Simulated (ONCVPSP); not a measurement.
# Pseudopotential generation for W: ONCV, LDA (Perdew-Wang 92)

Do these settings give a usable potential? It is generated, then checked for transferability, scattering, ghosts and hardness.

Method: ONCVPSP 4.0.1.1 (patched build), LDA (Perdew-Wang 92), scalar-relativistic.

## (1) The atom and the settings

The settings as typed:

| Property | Result |
| --- | --- |
| element | tungsten (W, Z = 74) |
| type | optimised norm-conserving Vanderbilt (ONCV) |
| frozen core | [Kr] 4d10 |
| valence charge | 28 |
| reference configuration | 4f13.5 5s2 5p6 5d4.5 6s2 |
| partial waves | 5s+6s: rc 2.00 bohr, ncon 3, nbas 6, qcut 5.1 1/bohr, 2 projectors; 5p: rc 1.70 bohr, ncon 4, nbas 7, qcut 7.3 1/bohr, 2 projectors, debl 1.1 Ha; 5d: rc 1.85 bohr, ncon 4, nbas 8, qcut 4.9 1/bohr, 1 projector; 4f: rc 0.85 bohr, ncon 4, nbas 9, qcut 21.8 1/bohr, 2 projectors, debl 3.3 Ha |
| local potential | polynomial inside 0.75 bohr (lpopt 5, dvloc0 0 Ha) |
| core correction | not asked for |

The nodes and maxima of the atom's own shells, from an earlier all-electron run, set the scale for the radii.

All-electron outer shells of the reference configuration (LDA (PZ), scalar-relativistic, ld1.x):

| shell | level (eV) | outermost node (bohr) | outermost maximum (bohr) |
| --- | --- | --- | --- |
| 4d | -243.14 | 0.22 | 0.45 |
| 5s | -81.31 | 0.53 | 0.96 |
| 5p | -44.87 | 0.57 | 1.09 |
| 4f | -37.91 | – | 0.43 |
| 6s | -5.98 | 1.27 | 2.61 |
| 5d | -5.19 | 0.63 | 1.47 |
| 6p | -1.45 | 1.52 | 3.70 |

## (2) Generation

W.dat reads:

```
# ATOM AND REFERENCE CONFIGURATION
# atsym  z   nc   nv     iexc    psfile
  W 74.00    9    5  -001012      upf
#
#   n    l    f
    1    0    2.00
    2    0    2.00
    2    1    6.00
    3    0    2.00
    3    1    6.00
    3    2   10.00
    4    0    2.00
    4    1    6.00
    4    2   10.00
    4    3   13.50
    5    0    2.00
    5    1    6.00
    5    2    4.50
    6    0    2.00
#
# PSEUDOPOTENTIAL AND OPTIMIZATION
# lmax
    3
#
#   l,   rc,      ep,       ncon, nbas, qcut
    0    2.00    0.00    3    6    5.10
    1    1.70    0.00    4    7    7.30
    2    1.85    0.00    4    8    4.90
    3    0.85    0.00    4    9   21.80
#
# LOCAL POTENTIAL
# lloc, lpopt,  rc(5),   dvloc0
    4    5    0.75    0.00
#
# VANDERBILT-KLEINMAN-BYLANDER PROJECTORs
# l, nproj, debl
    0    2    0.60
    1    2    1.10
    2    1    3.80
    3    2    3.30
#
# MODEL CORE CHARGE
# icmod, fcfact, rcfact
    0    0.00    0.00
#
# LOG DERIVATIVE ANALYSIS
# epsh1, epsh2, depsh
   -4.00    5.00    0.02
#
# OUTPUT GRID
# rlmax, drl
    6.00    0.01
#
# TEST CONFIGURATIONS
# ncnf
    4
# nvcnf
#   n    l    f
    5
    4    3   14.00
    5    0    2.00
    5    1    6.00
    5    2    4.00
    6    0    2.00
#
    5
    4    3   14.00
    5    0    2.00
    5    1    6.00
    5    2    4.00
    6    0    1.00
#
    5
    4    3   14.00
    5    0    2.00
    5    1    6.00
    5    2    4.00
    6    0    0.00
#
    6
    4    3   14.00
    5    0    2.00
    5    1    6.00
    5    2    4.00
    6    0    0.00
    6    1    1.00
#
```

On the command line:

```sh
$ oncvpsp.x < W.dat > W.out
```

Output in W.out (without the consistency checks and plot data):

```text
ONCVPSP  (Optimized Norm-Conservinng Vanderbilt PSeudopotential)
scalar-relativistic version 4.0.1.1, modified

#   n    l    f        energy (Ha)
    1    0    2.00    -2.5520350E+03
    2    0    2.00    -4.4067674E+02
    2    1    6.00    -3.8554699E+02
    3    0    2.00    -1.0164164E+02
    3    1    6.00    -8.5319193E+01
    3    2   10.00    -6.6514722E+01
    4    0    2.00    -2.1092441E+01
    4    1    6.00    -1.5730475E+01
    4    2   10.00    -8.9352019E+00
    4    3   13.50    -1.3928725E+00
    5    0    2.00    -2.9881946E+00
    5    1    6.00    -1.6489325E+00
    5    2    4.50    -1.9056248E-01
    6    0    2.00    -2.1953779E-01

Reference configufation results
  iterations    28
  all-electron total energy (Ha)   -1.61325299D+04

Begin loop to  construct optimized pseudo wave functions
and semi-local pseudopoentials for all angular momenta

Calculating optimized projector #   1

 for l=   0

    Fraction of norm inside rc  0.986044
    Optimizing pswf for qcut=   5.11 a_B^-1,  ecut=  13.05 Ha
    Residual kinetic energy error=  8.93D-06 Ha

    Energy error per electron        Cutoff
         Ha          eV             Ha
         0.01000     0.27211        5.15
         0.00100     0.02721        6.67
         0.00010     0.00272        7.98
         0.00001     0.00027       12.90

Calculating optimized projector #   2

 for l=   0

    Fraction of norm inside rc  0.129277
    Optimizing pswf for qcut=   5.11 a_B^-1,  ecut=  13.05 Ha
    Residual kinetic energy error=  6.41D-05 Ha

    Energy error per electron        Cutoff
         Ha          eV             Ha
         0.01000     0.27211        4.17
         0.00100     0.02721        5.95
         0.00010     0.00272       12.24
         0.00001     0.00027       31.70

WARNING wellstate: negative energy specified for n= 6 l=  1
WARNING scattering state with energy  0.25000000
WARNING will be used for the first projector

   Wellstate for l =  1  n =  6
     eigenvalue =   0.2500
     asymptotic potential =   0.7500
     half-point radius =  3.5137

Calculating optimized projector #   1

 for l=   1

    Fraction of norm inside rc  0.863715
    Optimizing pswf for qcut=   7.31 a_B^-1,  ecut=  26.72 Ha
    Residual kinetic energy error=  1.32D-05 Ha

    Energy error per electron        Cutoff
         Ha          eV             Ha
         0.01000     0.27211        8.71
         0.00100     0.02721       18.26
         0.00010     0.00272       23.04
         0.00001     0.00027       28.12

Calculating optimized projector #   2

 for l=   1

    Fraction of norm inside rc  0.083370
    Optimizing pswf for qcut=   7.31 a_B^-1,  ecut=  26.72 Ha
    Residual kinetic energy error=  2.01D-05 Ha

    Energy error per electron        Cutoff
         Ha          eV             Ha
         0.01000     0.27211        7.75
         0.00100     0.02721       17.19
         0.00010     0.00272       23.41
         0.00001     0.00027       31.50

Calculating optimized projector #   1

 for l=   2

    Fraction of norm inside rc  0.518848
    Optimizing pswf for qcut=   4.89 a_B^-1,  ecut=  11.95 Ha
    Residual kinetic energy error=  3.09D-03 Ha

    Energy error per electron        Cutoff
         Ha          eV             Ha
         0.01000     0.27211       10.25
         0.00100     0.02721       18.35
         0.00010     0.00272       60.75
         0.00001     0.00027       71.21

   Wellstate for l =  3  n =  5
     eigenvalue =   1.9071
     asymptotic potential =   2.4071
     half-point radius =  2.1741

Calculating optimized projector #   1

 for l=   3

    Fraction of norm inside rc  0.832080
    Optimizing pswf for qcut=  21.82 a_B^-1,  ecut= 238.13 Ha
    Residual kinetic energy error=  1.92D-06 Ha

    Energy error per electron        Cutoff
         Ha          eV             Ha
         0.01000     0.27211      172.87
         0.00100     0.02721      195.40
         0.00010     0.00272      212.90
         0.00001     0.00027      226.80

Calculating optimized projector #   2

 for l=   3

    Fraction of norm inside rc  0.057080
    Optimizing pswf for qcut=  21.82 a_B^-1,  ecut= 238.13 Ha
    Residual kinetic energy error=  1.17D-06 Ha

    Energy error per electron        Cutoff
         Ha          eV             Ha
         0.01000     0.27211      156.11
         0.00100     0.02721      184.80
         0.00010     0.00272      206.96
         0.00001     0.00027      223.75

Construct Vanderbilt / Kleinmman-Bylander projectors

B matrix Hermiticity error, ll=   0
   1   2    3.8024E-04

  Orthonormal projector coefficients  2.5439E+01  1.7814E+00

B matrix Hermiticity error, ll=   1
   1   2    2.7707E-04

  Orthonormal projector coefficients  1.8821E+01  1.5036E+00

B matrix Hermiticity error, ll=   3
   1   2    1.1699E-03

  Orthonormal projector coefficients -3.6278E+01 -1.0472E+01

Pseudoatom total energy -368.546258

Diagnostic tests using Vanderbilt-Kleinman-Bylander pseudopotentials
  1 or more projectors used as specified by nproj input data

   l    rcore       rmatch      e in        delta e   norm test  slope test

   0   2.0002565   2.0609886  -2.9881946   0.0000080   1.0002725   1.0002521
   0   2.0002565   2.0609886  -0.2195378   0.0000101   1.0000533   0.9999682

   1   1.7019242   1.7535983  -1.6489325  -0.0000076   1.0001258   1.0001331
   1   1.7019242   1.7535983   0.2500000  -0.0002026   1.0036515   1.0036515

   2   1.8505973   1.9067855  -0.1905625   0.0000001   1.0000012   1.0000065

   3   0.8503044   0.8761215  -1.3928725  -0.0000130   1.0005456   1.0005401
   3   0.8503044   0.8761215   1.9071275   0.0000273   1.0009634   1.0009634

 Testing for bound ghosts
   n   l    E NL Schr. Eq   E Basis Diag.   E Cutoff

       0                      -10.653291     32.47  WARNING - GHOST(-)
   1   0       -2.988187       -2.988126     32.47
   2   0       -0.219528       -0.203355     32.47

   2   1       -1.648940       -1.648925     77.18

   3   2       -0.190562       -0.185965     75.23

   4   3       -1.392885       -1.390900    683.22

 Testing for highly-localized positive-energy ghosts
       l    <radius>/rc     E Basis Diag.   E Cutoff

       1        0.208811        0.327913     77.18  WARNING - GHOST(+)

       2        0.970277        3.704352     75.23  WARNING - GHOST(+)

Test configuration 0

   n   l     f        eae           eps        diff
   1   0  2.0000-2552.03499346
   2   0  2.0000 -440.67673688
   2   1  6.0000 -385.54699023
   3   0  2.0000 -101.64164083
   3   1  6.0000  -85.31919256
   3   2 10.0000  -66.51472184
   4   0  2.0000  -21.09244125
   4   1  6.0000  -15.73047508
   4   2 10.0000   -8.93520188
   4   3 13.5000   -1.39287246   -1.39288542   -1.30D-05
   5   0  2.0000   -2.98819457   -2.98818660    7.97D-06
   5   1  6.0000   -1.64893250   -1.64894015   -7.65D-06
   5   2  4.5000   -0.19056248   -0.19056234    1.34D-07
   6   0  2.0000   -0.21953779   -0.21952774    1.01D-05

    Total energies and differences
      AE_ref= -1.61325299D+04  AE_tst= -1.61325299D+04  dif=  0.00D+00
      PS_ref= -3.68546258D+02  PS_tst= -3.68546258D+02  dif= -3.98D-13
      PSP excitation error=  3.98D-13

Test configuration 1

   n   l     f        eae           eps        diff
   1   0  2.0000-2551.86243203
   2   0  2.0000 -440.48929288
   2   1  6.0000 -385.36174998
   3   0  2.0000 -101.42896722
   3   1  6.0000  -85.10698897
   3   2 10.0000  -66.30496575
   4   0  2.0000  -20.89957174
   4   1  6.0000  -15.54354244
   4   2 10.0000   -8.75566686
   4   3 14.0000   -1.22968332   -1.22797217    1.71D-03
   5   0  2.0000   -2.91415101   -2.89121857    2.29D-02
   5   1  6.0000   -1.59440194   -1.59274495    1.66D-03
   5   2  4.0000   -0.17195933   -0.17402123   -2.06D-03
   6   0  2.0000   -0.21693672   -0.21534987    1.59D-03

    Total energies and differences
      AE_ref= -1.61325299D+04  AE_tst= -1.61330958D+04  dif= -5.66D-01
      PS_ref= -3.68546258D+02  PS_tst= -3.69110155D+02  dif= -5.64D-01
      PSP excitation error= -2.02D-03

Test configuration 2

   n   l     f        eae           eps        diff
   1   0  2.0000-2552.14244452
   2   0  2.0000 -440.76739100
   2   1  6.0000 -385.63991795
   3   0  2.0000 -101.70726924
   3   1  6.0000  -85.38529202
   3   2 10.0000  -66.58312830
   4   0  2.0000  -21.17796169
   4   1  6.0000  -15.82191042
   4   2 10.0000   -9.03394633
   4   3 14.0000   -1.50789877   -1.50945715   -1.56D-03
   5   0  2.0000   -3.19235190   -3.17048178    2.19D-02
   5   1  6.0000   -1.87300341   -1.87123340    1.77D-03
   5   2  4.0000   -0.44082075   -0.44261413   -1.79D-03
   6   0  1.0000   -0.45856944   -0.45654488    2.02D-03

    Total energies and differences
      AE_ref= -1.61325299D+04  AE_tst= -1.61327604D+04  dif= -2.31D-01
      PS_ref= -3.68546258D+02  PS_tst= -3.68776501D+02  dif= -2.30D-01
      PSP excitation error= -3.21D-04

Test configuration 3

   n   l     f        eae           eps        diff
   1   0  2.0000-2552.46365723
   2   0  2.0000 -441.08599442
   2   1  6.0000 -385.95862691
   3   0  2.0000 -102.02578329
   3   1  6.0000  -85.70380993
   3   2 10.0000  -66.90150957
   4   0  2.0000  -21.49653297
   4   1  6.0000  -16.14046013
   4   2 10.0000   -9.35238171
   4   3 14.0000   -1.82609655   -1.83208610   -5.99D-03
   5   0  2.0000   -3.50978930   -3.48944299    2.03D-02
   5   1  6.0000   -2.18986553   -2.18802586    1.84D-03
   5   2  4.0000   -0.74222097   -0.74371798   -1.50D-03

    Total energies and differences
      AE_ref= -1.61325299D+04  AE_tst= -1.61321718D+04  dif=  3.58D-01
      PS_ref= -3.68546258D+02  PS_tst= -3.68189870D+02  dif=  3.56D-01
      PSP excitation error=  1.72D-03

Test configuration 4

   n   l     f        eae           eps        diff
   1   0  2.0000-2552.19801060
   2   0  2.0000 -440.82218712
   2   1  6.0000 -385.69466987
   3   0  2.0000 -101.76227249
   3   1  6.0000  -85.44028320
   3   2 10.0000  -66.63806455
   4   0  2.0000  -21.23310674
   4   1  6.0000  -15.87704582
   4   2 10.0000   -9.08903688
   4   3 14.0000   -1.56290618   -1.56800416   -5.10D-03
   5   0  2.0000   -3.24713633   -3.22616990    2.10D-02
   5   1  6.0000   -1.92726732   -1.92523474    2.03D-03
   5   2  4.0000   -0.48775465   -0.48920330   -1.45D-03
   6   1  1.0000   -0.28560142   -0.28527524    3.26D-04

    Total energies and differences
      AE_ref= -1.61325299D+04  AE_tst= -1.61325563D+04  dif= -2.64D-02
      PS_ref= -3.68546258D+02  PS_tst= -3.68574166D+02  dif= -2.79D-02
      PSP excitation error=  1.46D-03
```

Wall time 7.4 s (1 thread of Neoverse-N1, shared host).

The projector energies used in the p channel were -1.649, 0.250 Ha; the program set a typed value aside.

Partial waves on a coarse radial grid (AE all-electron, PS pseudo):

| r (bohr) | 5s AE | 5s PS |
| --- | --- | --- |
| 0.100 | 0.1476 | 0.1881 |
| 0.200 | 0.2106 | 0.3689 |
| 0.300 | -0.5022 | 0.5357 |
| 0.400 | -0.5786 | 0.6819 |
| 0.500 | -0.1617 | 0.8025 |
| 0.600 | 0.3581 | 0.8941 |
| 0.700 | 0.7738 | 0.9549 |
| 0.800 | 1.0310 | 0.9849 |
| 0.900 | 1.1444 | 0.9859 |
| 1.000 | 1.1518 | 0.9608 |
| 1.100 | 1.0906 | 0.9138 |
| 1.200 | 0.9910 | 0.8496 |
| 1.300 | 0.8746 | 0.7734 |
| 1.400 | 0.7553 | 0.6901 |
| 1.500 | 0.6416 | 0.6042 |
| 1.600 | 0.5383 | 0.5196 |
| 1.700 | 0.4470 | 0.4394 |
| 1.800 | 0.3682 | 0.3661 |
| 1.900 | 0.3014 | 0.3010 |
| 2.000 | 0.2453 | 0.2453 |
| 2.100 | 0.1988 | 0.1988 |
| 2.200 | 0.1605 | 0.1605 |
| 2.300 | 0.1292 | 0.1292 |
| 2.400 | 0.1037 | 0.1037 |
| 2.500 | 0.0831 | 0.0831 |
| 2.600 | 0.0664 | 0.0664 |

## (3) The configuration tests of the same run

Energies count from the reference configuration 4f13.5 5s2 5p6 5d4.5 6s2; the error is all-electron less pseudo.

```tsv
valence configuration	charge	ΔE all-electron (eV)	error AE − PS (meV)
4f14 5s2 5p6 5d4 6s2	0	-15.399	-55
4f14 5s2 5p6 5d4 6s1	+1	-6.274	-8.7
4f14 5s2 5p6 5d4 6s0	+2	9.745	+47
4f14 5s2 5p6 5d4 6s0 6p1	+1	-0.720	+40
```

## (4) Does it scatter like the atom?

Taken from the files of the generation run. The phase is arctan(r·R′/R) of the radial function R, unwrapped, with energies in Ha. A pole is an energy at which the radial function vanishes at the test radius. The pseudo phase is shifted by a multiple of π to meet the all-electron one at the reference energy. Levels narrower than the energy grid can be missing from the poles. The last column is the largest difference on the grid between −0.5 and +0.5 Ha.

```tsv
channel	radius (bohr)	reference (Ha)	poles AE	poles PS	window around the reference with phases within 0.05 rad (Ha)	largest difference near zero (rad)
s	2.02	-0.22	-2.87, 3.40	-2.87, 3.16	below 4.1	0.001
p	1.72	-1.65	-0.86	-0.86, 0.34	below 0.3	3.141
d	1.87	-0.19	1.07	1.04, 3.99	below 2.1	0.001
f	0.86	-1.39	0.60	0.60	the whole range	0.000
```

Phases (rad) along the scan:

| E (Ha) | p AE | p PS | s AE | s PS |
| --- | --- | --- | --- | --- |
| -3.98 | 1.187 | 1.187 | 1.268 | 1.268 |
| -3.50 | 1.097 | 1.097 | 1.132 | 1.132 |
| -3.02 | 0.912 | 0.912 | -1.284 | -1.284 |
| -2.54 | 0.382 | 0.381 | -1.739 | -1.739 |
| -2.06 | -0.779 | -0.779 | -1.839 | -1.839 |
| -1.58 | -1.316 | -1.316 | -1.931 | -1.931 |
| -1.10 | -1.511 | -1.511 | -2.064 | -2.064 |
| -0.62 | -1.618 | -1.618 | -2.320 | -2.320 |
| -0.14 | -1.696 | -1.696 | -2.923 | -2.923 |
| 0.34 | -1.770 | -4.911 | -3.797 | -3.798 |
| 0.82 | -1.854 | -4.995 | -4.246 | -4.249 |
| 1.30 | -1.971 | -5.112 | -4.441 | -4.446 |
| 1.78 | -2.167 | -5.305 | -4.546 | -4.552 |
| 2.26 | -2.564 | -5.694 | -4.612 | -4.621 |
| 2.74 | -3.303 | -6.423 | -4.660 | -4.673 |
| 3.22 | -3.934 | -7.060 | -4.699 | -4.718 |
| 3.70 | -4.236 | -7.369 | -4.733 | -4.764 |
| 4.18 | -4.389 | -7.525 | -4.767 | -4.823 |
| 4.66 | -4.480 | -7.617 | -4.803 | -4.928 |

## (5) Convergence and ghost test

From the same output: the cutoffs (Ha) at which the residual kinetic energy of the hardest occupied pseudo-wave falls to 1 and 0.1 mHa per electron are 195 Ha and 213 Ha.

The program's own ghost test: GHOST(-) flagged for s at -289.9 eV; GHOST(+) flagged for p at 8.9 eV, d at 100.8 eV.

Cutoff (Ha) at which the first wave of each channel reaches a given error (Ha per electron):

| error | s | p | d | f |
| --- | --- | --- | --- | --- |
| 1.0e-02 | 5.2 | 8.7 | 10.3 | 172.9 |
| 3.2e-03 | 6.0 | 12.2 | 11.9 | 184.8 |
| 1.0e-03 | 6.7 | 18.3 | 18.4 | 195.4 |
| 3.2e-04 | 7.3 | 21.1 | 37.9 | 204.7 |
| 1.0e-04 | 8.0 | 23.0 | 60.7 | 212.9 |
| 3.2e-05 | 9.7 | 25.4 | 66.8 | 220.3 |
| 1.0e-05 | 12.9 | 28.1 | 71.2 | 226.8 |

## (6) Summary of results

| quantity | value |
| --- | --- |
| cutoffs for 1 and 0.1 mHa per electron, occupied waves | 195 Ha and 213 Ha |
| bound ghosts | s at -289.89 eV |
| GHOST(+) flags | p at 9 eV, d at 101 eV |
| largest test error (AE − PS) | -55 meV, for 4f14 5s2 5p6 5d4 6s2 |
| largest phase difference near zero energy, channels read | 3.141 rad |
| projector energies reset by the program | p: -1.649, 0.250 Ha |

In words: A bound ghost (s) makes it unfit for use: electrons can fall into a state that the atom doesn't have. By total energies transferability is fair: the largest error is 55 meV on 15.4 eV, for 4f14 5s2 5p6 5d4 6s2. It counts as very hard, with 195 Ha needed at the looser tolerance. At the looser tolerance the 4f wave is the slowest; 5d needs 18 Ha. Near zero energy the largest phase difference among the channels read is 3.14 rad, in the p channel. A step near π is an extra or missing state, not a misfit of shape. The pseudo curves have a pole with no partner nearby in the atom's: p at 0.34 Ha. At positive energy that is a spurious or a displaced resonance. The program also flags highly localised states, GHOST(+) (p, d). All of this concerns the isolated atom, not yet a solid.
